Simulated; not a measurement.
Working through vertical energies of changing the electron count of CH7B2N, SMILES BNBC

Computed with an electronic-structure code through its Python package.

The cells in order, each with its output:

```python
import dft as az
```

```python
config = {
    "basis_set": "def2-SVPD",
    "functional": "PBE",
}
```

```python
def total_energy(molecule, charge=0, unpaired=0):
    calc = molecule.calculation().basis(gaussian=config["basis_set"]).functional(config["functional"])
    if charge:
        calc = calc.charge(charge)
    if unpaired:
        calc = calc.spin("collinear", total=unpaired)
    report = calc.run(threads=1, pin="off").report
    if report["published_state_doubts"]:
        print("  doubts:", report["published_state_doubts"])
    return report["free_energy_ev"]
```

```python
GEOMETRY = """
B     1.75380    0.06330    0.93740
N     1.01590    0.21230   -0.38690
B    -0.34640   -0.45220   -0.23750
C    -1.66740    0.38810   -0.49340
H     1.37940    0.64580    1.89580
H     2.67850   -0.66810    1.02630
H     1.54130   -0.33910   -1.10210
H    -0.42620   -1.60500    0.01960
H    -1.65600    0.79100   -1.52700
H    -1.71740    1.22780    0.23000
H    -2.55560   -0.26380   -0.36230
"""
```

```python
system = az.Crystal.molecule()
for line in GEOMETRY.strip().splitlines():
    symbol, *xyz = line.split()
    system = system.atom(symbol, [float(v) for v in xyz])
```

```python
# delta-SCF style differences, no relaxation
parent = total_energy(system, 0, 0)
cation = total_energy(system, 1, 1)
print(f"E(N)   = {parent:.5f} eV")
print(f"E(N-1) = {cation:.5f} eV  (1 unpaired)")
print(f"vertical ionisation energy {cation - parent:.3f} eV")
anion = total_energy(system, -1, 1)
print(f"E(N+1) = {anion:.5f} eV  (1 unpaired)")
print(f"vertical electron affinity {parent - anion:.3f} eV" + ("" if anion < parent else " (unbound in this basis)"))
print(f"fundamental gap IP - EA = {cation + anion - 2 * parent:.3f} eV")
```

    E(N)   = -3985.16457 eV
    E(N-1) = -3975.94615 eV  (1 unpaired)
    vertical ionisation energy 9.218 eV
    E(N+1) = -3985.28424 eV  (1 unpaired)
    vertical electron affinity 0.120 eV
    fundamental gap IP - EA = 9.099 eV

At this unrelaxed geometry removing an electron costs 9.22 eV and adding one releases 0.12 eV.

Total energies depend on the basis set; only differences at equal settings carry meaning. The geometry is a force-field or estimated start, not a minimum of this method, and the basis set is short of its limit. All parts are taken at fixed geometry, without zero-point energy. At an unrelaxed start these energies can be a whole eV from those at the minimum, and a small affinity can change sign. Wall time of the script: 16 s on 1 thread of Arm Neoverse V2, on a shared host, peak memory 0.29 GiB.

(Lines on the test bed's own set-up are left out of the output.)
